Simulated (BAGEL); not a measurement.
# A workflow on SiH4O4 (orthosilicic acid)

We compute the energy (HF/6-31G*), then a single-point energy (NEVPT2(2,2)/6-31G*), then a single-point energy (CASPT2(2,2)/6-31G*) of SiH4O4 (orthosilicic acid). 

Program for the calculation: BAGEL 1.2.2.

**1. The system as given**

SiH4O4: 9 atoms, total charge 0, spin state singlet. As SMILES, `O[Si](O)(O)O`. The coordinates come from a PBE0-D4/def2-TZVP relaxation. This is one conformer, not always the lowest.

Bond lengths: O1–Si2 1.631 Å, Si2–O3 1.631 Å, Si2–O4 1.631 Å, Si2–O5 1.631 Å, O1–H6 0.958 Å, O3–H7 0.958 Å, O4–H8 0.958 Å, O5–H9 0.958 Å. Angles: O1–Si2–O3 106.4°, O1–Si2–O4 115.8°, O1–Si2–O5 106.4°, O3–Si2–O4 106.4°, O3–Si2–O5 115.8°, O4–Si2–O5 106.4°, Si2–O1–H6 116.6°, Si2–O3–H7 116.6°, Si2–O4–H8 116.6°, Si2–O5–H9 116.6°.

**2. The energy at HF/6-31G(d) (density fitting with svp-jkfit, spherical functions) (run 1)**

Contents of job.json:

```json
{ "bagel" : [

{
  "title" : "molecule",
  "basis" : "6-31gs.json",
  "df_basis" : "svp-jkfit",
  "angstrom" : true,
  "geometry" : [
    { "atom" : "O", "xyz" : [      -0.969049,       0.776370,      -1.057559 ] },
    { "atom" : "Si", "xyz" : [       0.000011,       0.000050,      -0.000039 ] },
    { "atom" : "O", "xyz" : [       1.527611,       0.433700,      -0.372149 ] },
    { "atom" : "O", "xyz" : [      -0.043140,      -1.629280,      -0.059900 ] },
    { "atom" : "O", "xyz" : [      -0.515399,       0.419390,       1.489461 ] },
    { "atom" : "H", "xyz" : [      -0.639459,       0.869770,      -1.952329 ] },
    { "atom" : "H", "xyz" : [       2.226281,      -0.135150,      -0.046189 ] },
    { "atom" : "H", "xyz" : [      -0.768040,      -2.056130,       0.398680 ] },
    { "atom" : "H", "xyz" : [      -0.818789,       1.321440,       1.600041 ] }
  ]
},

{
  "title" : "hf"
},

{
  "title" : "print",
  "file" : "orbitals.molden",
  "orbitals" : true
}

]}
```

The basis set 6-31G* is read from a file made from the Basis Set Exchange's data (not shown).

Run with:

```
BAGEL_NUM_THREADS=1 BAGEL job.json > job.out
```

Standard output:

```text
* using 1 threads per process

  ===============================================================
  ===============================================================

  *** Geometry ***

  { "atom" : "O", "xyz" : [     -1.831237,      1.467127,     -1.998497 ] },
  { "atom" : "Si", "xyz" : [      0.000021,      0.000094,     -0.000074 ] },
  { "atom" : "O", "xyz" : [      2.886766,      0.819574,     -0.703260 ] },
  { "atom" : "O", "xyz" : [     -0.081523,     -3.078893,     -0.113195 ] },
  { "atom" : "O", "xyz" : [     -0.973963,      0.792532,      2.814673 ] },
  { "atom" : "H", "xyz" : [     -1.208402,      1.643627,     -3.689367 ] },
  { "atom" : "H", "xyz" : [      4.207061,     -0.255396,     -0.087285 ] },
  { "atom" : "H", "xyz" : [     -1.451385,     -3.885523,      0.753396 ] },
  { "atom" : "H", "xyz" : [     -1.547287,      2.497160,      3.023639 ] },

  Number of auxiliary basis functions:      508

  Since a DF basis is specified, we compute 2- and 3-index integrals:
    o Being stored without compression. Storage requirement is 0.027 GB

  Number of basis functions:       82
  Number of electrons      :       50

    * METHOD: MOLECULE                             0.29

  *** RHF ***

  === Nuclear Repulsion ===
   269.9765139638

      * DIIS with orbital gradients will be used.

  === RHF iteration (6-31gs.json) ===
      0       -590.46849386          0.02902758           0.06
      1       -590.75399206          0.01661953           0.06
      2       -590.88456094          0.00114925           0.06
      3       -590.88542389          0.00014636           0.06
      4       -590.88544199          0.00003143           0.06
      5       -590.88544324          0.00000695           0.06
      6       -590.88544330          0.00000198           0.06
      7       -590.88544330          0.00000054           0.06
      8       -590.88544330          0.00000020           0.06
      9       -590.88544330          0.00000005           0.06
     10       -590.88544330          0.00000001           0.06
     11       -590.88544330          0.00000000           0.06
    * SCF iteration converged.

    * Permanent dipole moment:
           (    0.000005,     0.000131,    -0.000243) a.u.

    * METHOD: HF                                   0.86

    * METHOD: PRINT                                0.01

  ===============================================================
```

It took 1.5 s on 1 thread of Intel Xeon 6975P-C (Granite Rapids), shared host; peak memory 0.15 GiB.

**3. A single-point energy at NEVPT2(2,2)/6-31G(d) (density fitting with svp-jkfit, spherical functions) (run 2)**

Contents of calc.json:

```json
{ "bagel" : [

{
  "title" : "molecule",
  "basis" : "6-31gs.json",
  "df_basis" : "svp-jkfit",
  "angstrom" : true,
  "geometry" : [
    { "atom" : "O", "xyz" : [   -0.969049,    0.776370,   -1.057559 ] },
    { "atom" : "Si", "xyz" : [    0.000011,    0.000050,   -0.000039 ] },
    { "atom" : "O", "xyz" : [    1.527611,    0.433700,   -0.372149 ] },
    { "atom" : "O", "xyz" : [   -0.043140,   -1.629280,   -0.059900 ] },
    { "atom" : "O", "xyz" : [   -0.515399,    0.419390,    1.489461 ] },
    { "atom" : "H", "xyz" : [   -0.639459,    0.869770,   -1.952329 ] },
    { "atom" : "H", "xyz" : [    2.226281,   -0.135150,   -0.046189 ] },
    { "atom" : "H", "xyz" : [   -0.768040,   -2.056130,    0.398680 ] },
    { "atom" : "H", "xyz" : [   -0.818789,    1.321440,    1.600041 ] }
  ]
},
{ "title" : "hf", "charge" : 0 },
{
  "title" : "nevpt2",
  "nstate" : 1,
  "nact" : 2,
  "nclosed" : 24,
  "charge" : 0,
  "nspin" : 0,
  "active" : [12, 29],
  "maxiter" : 200,
  "natocc" : true,
  "ncore" : 9
},
{ "title" : "print", "file" : "orbitals.molden", "orbitals" : true }

]}
```

The basis set 6-31G* is read from a file made from the Basis Set Exchange's data (not shown).

Run with:

```
BAGEL_NUM_THREADS=1 BAGEL calc.json > calc.out
```

Standard output:

```text
* using 1 threads per process

  ===============================================================
  ===============================================================

  *** Geometry ***

  { "atom" : "O", "xyz" : [     -1.831237,      1.467127,     -1.998497 ] },
  { "atom" : "Si", "xyz" : [      0.000021,      0.000094,     -0.000074 ] },
  { "atom" : "O", "xyz" : [      2.886766,      0.819574,     -0.703260 ] },
  { "atom" : "O", "xyz" : [     -0.081523,     -3.078893,     -0.113195 ] },
  { "atom" : "O", "xyz" : [     -0.973963,      0.792532,      2.814673 ] },
  { "atom" : "H", "xyz" : [     -1.208402,      1.643627,     -3.689367 ] },
  { "atom" : "H", "xyz" : [      4.207061,     -0.255396,     -0.087285 ] },
  { "atom" : "H", "xyz" : [     -1.451385,     -3.885523,      0.753396 ] },
  { "atom" : "H", "xyz" : [     -1.547287,      2.497160,      3.023639 ] },

  Number of auxiliary basis functions:      508

  Since a DF basis is specified, we compute 2- and 3-index integrals:
    o Being stored without compression. Storage requirement is 0.027 GB

  Number of basis functions:       82
  Number of electrons      :       50

    * METHOD: MOLECULE                             0.19

  *** RHF ***

  === Nuclear Repulsion ===
   269.9765139638

      * DIIS with orbital gradients will be used.

  === RHF iteration (6-31gs.json) ===
      0       -590.46849386          0.02902758           0.06
      1       -590.75399206          0.01661953           0.06
      2       -590.88456094          0.00114925           0.06
      3       -590.88542389          0.00014636           0.06
      4       -590.88544199          0.00003143           0.06
      5       -590.88544324          0.00000695           0.06
      6       -590.88544330          0.00000198           0.06
      7       -590.88544330          0.00000054           0.06
      8       -590.88544330          0.00000020           0.06
      9       -590.88544330          0.00000005           0.06
     10       -590.88544330          0.00000001           0.06
     11       -590.88544330          0.00000000           0.05
    * SCF iteration converged.

    * Permanent dipole moment:
           (    0.000005,     0.000131,    -0.000243) a.u.

    * METHOD: HF                                   0.82

    * freezing 9 orbitals
  ---------------------------
      CASSCF calculation
  ---------------------------

    ==== Active orbitals : =====
         Orbital 12
         Orbital 29
    ============================

    * nstate   :      1
    * nclosed  :     24
    * nact     :      2
    * nvirt    :     56
  === CASSCF iteration (6-31gs.json) ===

    * Using the second-order algorithm

      0  0      -590.88554181     2.21e-05      0.01

      1  0      -590.88784772     1.46e-04      0.26

      2  0      -590.88933437     2.01e-04      0.33

      3  0      -590.88971683     3.94e-05      0.34

      4  0      -590.88972851     6.16e-06      0.31

      5  0      -590.88972861     1.71e-06      0.34

      6  0      -590.88972861     4.54e-07      0.33

      7  0      -590.88972861     1.15e-07      0.35

      8  0      -590.88972861     2.83e-08      0.29

      9  0      -590.88972861     6.88e-09      0.29

    * Second-order optimization converged. *

     guess   0:   closed 1.                   open ..

  === FCI iteration ===

      0  0      -590.88543302     5.26e-02      0.00
      1  0      -590.88972764     5.78e-04      0.00
      2  0 *    -590.88972861     7.14e-16      0.00

     * ci vector, state   0, <S^2> = 0.0000
       2.     0.9991664718

  === DF-NEVPT2 calculation ===

    * 3-index integral transformation done
    * assembly done

      NEVPT2 correlation energy:   -0.7864528314      0.14

          (+0)     -0.6645456136
          (+0)'    -0.0364774276
          (+1)     -0.0240446850
          (+1)'    -0.0000000000
          (+2)     -0.0026253701
          (-1)     -0.0538286652
          (-1)'     0.0000000000
          (-2)     -0.0049310700

      NEVPT2 total energy:       -591.6761814457

    * METHOD: NEVPT2                               3.25

    * METHOD: PRINT                                0.01

  ===============================================================
```

Run time: 4.8 s. Hardware: 1 thread of Intel Xeon 6975P-C (Granite Rapids), shared host; peak memory 0.15 GiB.

**4. The energy at CASPT2(2,2)/6-31G(d) (density fitting with svp-jkfit, spherical functions) (run 3)**

Contents of caspt2.json:

```json
{ "bagel" : [

{
  "title" : "molecule",
  "basis" : "6-31gs.json",
  "df_basis" : "svp-jkfit",
  "angstrom" : true,
  "geometry" : [
    { "atom" : "O", "xyz" : [      -0.969049,       0.776370,      -1.057559 ] },
    { "atom" : "Si", "xyz" : [       0.000011,       0.000050,      -0.000039 ] },
    { "atom" : "O", "xyz" : [       1.527611,       0.433700,      -0.372149 ] },
    { "atom" : "O", "xyz" : [      -0.043140,      -1.629280,      -0.059900 ] },
    { "atom" : "O", "xyz" : [      -0.515399,       0.419390,       1.489461 ] },
    { "atom" : "H", "xyz" : [      -0.639459,       0.869770,      -1.952329 ] },
    { "atom" : "H", "xyz" : [       2.226281,      -0.135150,      -0.046189 ] },
    { "atom" : "H", "xyz" : [      -0.768040,      -2.056130,       0.398680 ] },
    { "atom" : "H", "xyz" : [      -0.818789,       1.321440,       1.600041 ] }
  ]
},

{ "title" : "hf", "charge" : 0 },

{ "title" : "casscf", "nstate" : 1, "nact" : 2, "nclosed" : 24, "charge" : 0, "active" : [12, 29], "maxiter" : 200, "natocc" : true },

{ "title" : "print", "file" : "orbitals.molden", "orbitals" : true },

{ "title" : "smith", "method" : "caspt2", "ms" : true, "xms" : true, "sssr" : true, "shift" : 0.2, "shift_imag" : true, "ncore" : 9 }

]}
```

The basis set 6-31G* is read from a file made from the Basis Set Exchange's data (not shown).

Run with:

```
BAGEL_NUM_THREADS=1 BAGEL caspt2.json > caspt2.out
```

Standard output:

```text
* using 1 threads per process

  ===============================================================
  ===============================================================

  *** Geometry ***

  { "atom" : "O", "xyz" : [     -1.831237,      1.467127,     -1.998497 ] },
  { "atom" : "Si", "xyz" : [      0.000021,      0.000094,     -0.000074 ] },
  { "atom" : "O", "xyz" : [      2.886766,      0.819574,     -0.703260 ] },
[... 5 lines of this table left out ...]
  { "atom" : "H", "xyz" : [     -1.547287,      2.497160,      3.023639 ] },

  Number of auxiliary basis functions:      508

  Since a DF basis is specified, we compute 2- and 3-index integrals:
    o Being stored without compression. Storage requirement is 0.027 GB

  Number of basis functions:       82
  Number of electrons      :       50

    * METHOD: MOLECULE                             0.19

  *** RHF ***

  === Nuclear Repulsion ===
   269.9765139638

      * DIIS with orbital gradients will be used.

[... 6 lines left out ...]
    * SCF iteration converged.
[... 1 line left out ...]
    * Permanent dipole moment:
[... 27 lines left out ...]
    * Second-order optimization converged. *
[... 9 lines left out ...]
     * ci vector, state   0, <S^2> = 0.0000
[... 15 lines left out ...]
    * Zeroth order energy : state  0       -1.6445220915
[... 4 lines left out ...]
       #      aibj      arbs      arbi      airj      risj      airs      arst      rist         Etot      error   time
[... 2 lines left out ...]
       0  -0.66299  -0.00551  -0.05399  -0.02353  -0.00284  -0.03176  -0.00000  -0.00000   -0.7806208  0.0024828   0.10
       1  -0.66346  -0.00558  -0.05436  -0.02414  -0.00301  -0.03270  -0.00000  -0.00000   -0.7832510  0.0004296   0.08
       2  -0.66347  -0.00559  -0.05430  -0.02419  -0.00302  -0.03280  -0.00000  -0.00000   -0.7833661  0.0000933   0.09
       3  -0.66348  -0.00559  -0.05430  -0.02417  -0.00303  -0.03281  -0.00000  -0.00000   -0.7833697  0.0000194   0.10
       4  -0.66348  -0.00559  -0.05430  -0.02417  -0.00303  -0.03281  -0.00000  -0.00000   -0.7833699  0.0000048   0.10
       5  -0.66348  -0.00559  -0.05430  -0.02417  -0.00303  -0.03281  -0.00000  -0.00000   -0.7833699  0.0000011   0.10
       6  -0.66348  -0.00559  -0.05430  -0.02417  -0.00303  -0.03281  -0.00000  -0.00000   -0.7833699  0.0000003   0.10

      ------------------------------------------------------------------------------------------------------------------

    * CASPT2 energy : state  0     -591.6756920105
        w/o shift correction       -591.6730985040
        reference weight              0.8232636528

    * METHOD: SMITH                                0.91

  ===============================================================
```

Run time: 5.4 s. Hardware: 1 thread of Intel Xeon 6975P-C (Granite Rapids), shared host; peak memory 0.24 GiB.

**5. Summary of results**

```
                               quantity          value
         run 1, HF/6-31G*: total energy  -590.88544 Eh
        run 1, HF/6-31G*: dipole moment         0.00 D
          run 1, HF/6-31G*: HOMO energy      -13.50 eV
          run 1, HF/6-31G*: LUMO energy        4.79 eV
        run 1, HF/6-31G*: HOMO–LUMO gap       18.29 eV
run 2, NEVPT2(2,2)/6-31G*: total energy  -591.67618 Eh
run 3, CASPT2(2,2)/6-31G*: total energy  -591.67569 Eh
```
